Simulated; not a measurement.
**InP: a single-point run**

The task is a single-point run on InP. The structure is shown as the input types it. The cell is built on a prototype (CsCl type) and needn't be the phase found in nature.

Computed with an electronic-structure code (density functional or hybrid calculation with the settings of its input, plane waves (as first typed), unless a step's input says otherwise).

## (1) Starting point

It takes space group Pm-3m (No. 221, cubic). Conventional cell: a = 3.413 Å, b = 3.413 Å, c = 3.413 Å, α = 90.00°, β = 90.00°, γ = 90.00°. Around In (site symmetry m-3m) lie 8 P at 2.96 Å. Around P (site symmetry m-3m) lie 8 In at 2.96 Å.


Coordinates:

```cif
data_structure
_symmetry_space_group_name_H-M 'P 1'
_symmetry_Int_Tables_number 1
_cell_length_a 3.4134
_cell_length_b 3.4134
_cell_length_c 3.4134
_cell_angle_alpha 90.000
_cell_angle_beta 90.000
_cell_angle_gamma 90.000
_cell_volume 39.77
loop_
_atom_site_label
_atom_site_type_symbol
_atom_site_fract_x
_atom_site_fract_y
_atom_site_fract_z
_atom_site_occupancy
In1 In 0.00000 0.00000 0.00000 1
P1 P 0.50000 0.50000 0.50000 1
```

## (2) Input and run

Input file input.yaml:

```yaml
crystal:
  lattice:
    - [3.413399131, 0.0, 0.0]
    - [0.0, 3.413399131, 0.0]
    - [0.0, 0.0, 3.413399131]
  atoms:
    - { symbol: In, position: [0.0, 0.0, 0.0] }
    - { symbol: P, position: [0.5, 0.5, 0.5] }
kpoints:
  mp_grid: { grid: [4, 4, 4] }
hamiltonian:
  xc: hse06
scf:
  occupations: { method: fermi_dirac, width: 0.02 }
  n_extra_bands: 4
  max_iter: 51
output:
  forces: true
  stress: true
  eigenvalues: true
total_charge: 2
```

The run is started by

```
dft run input.yaml --threads 4 --pin off --max-ram 3686MiB --backend cpu --events-out ev --progress --plain --runs-dir out
```

What happens when this is run?

This run ends as converged, with warnings (filled band counts differ across k points, stress exchange threshold loose, stress scf threshold loose). Its log warns: «output.stress: scf.convergence.dr2_threshold = 1e-7 eV (the SCF's general default) is looser than the 2e-10 eV advised for a printed stress (1e-10 eV for each atom of the ...»

In the input, total_charge is 2. The typed charge changes the electron count, so this is no longer the system that was meant.

Run again and compare: delete total_charge (the default then holds).

Timing: the run behind this (2 atoms in its input) needed 29 s on 4 threads (processor not recorded). The program was a development build.
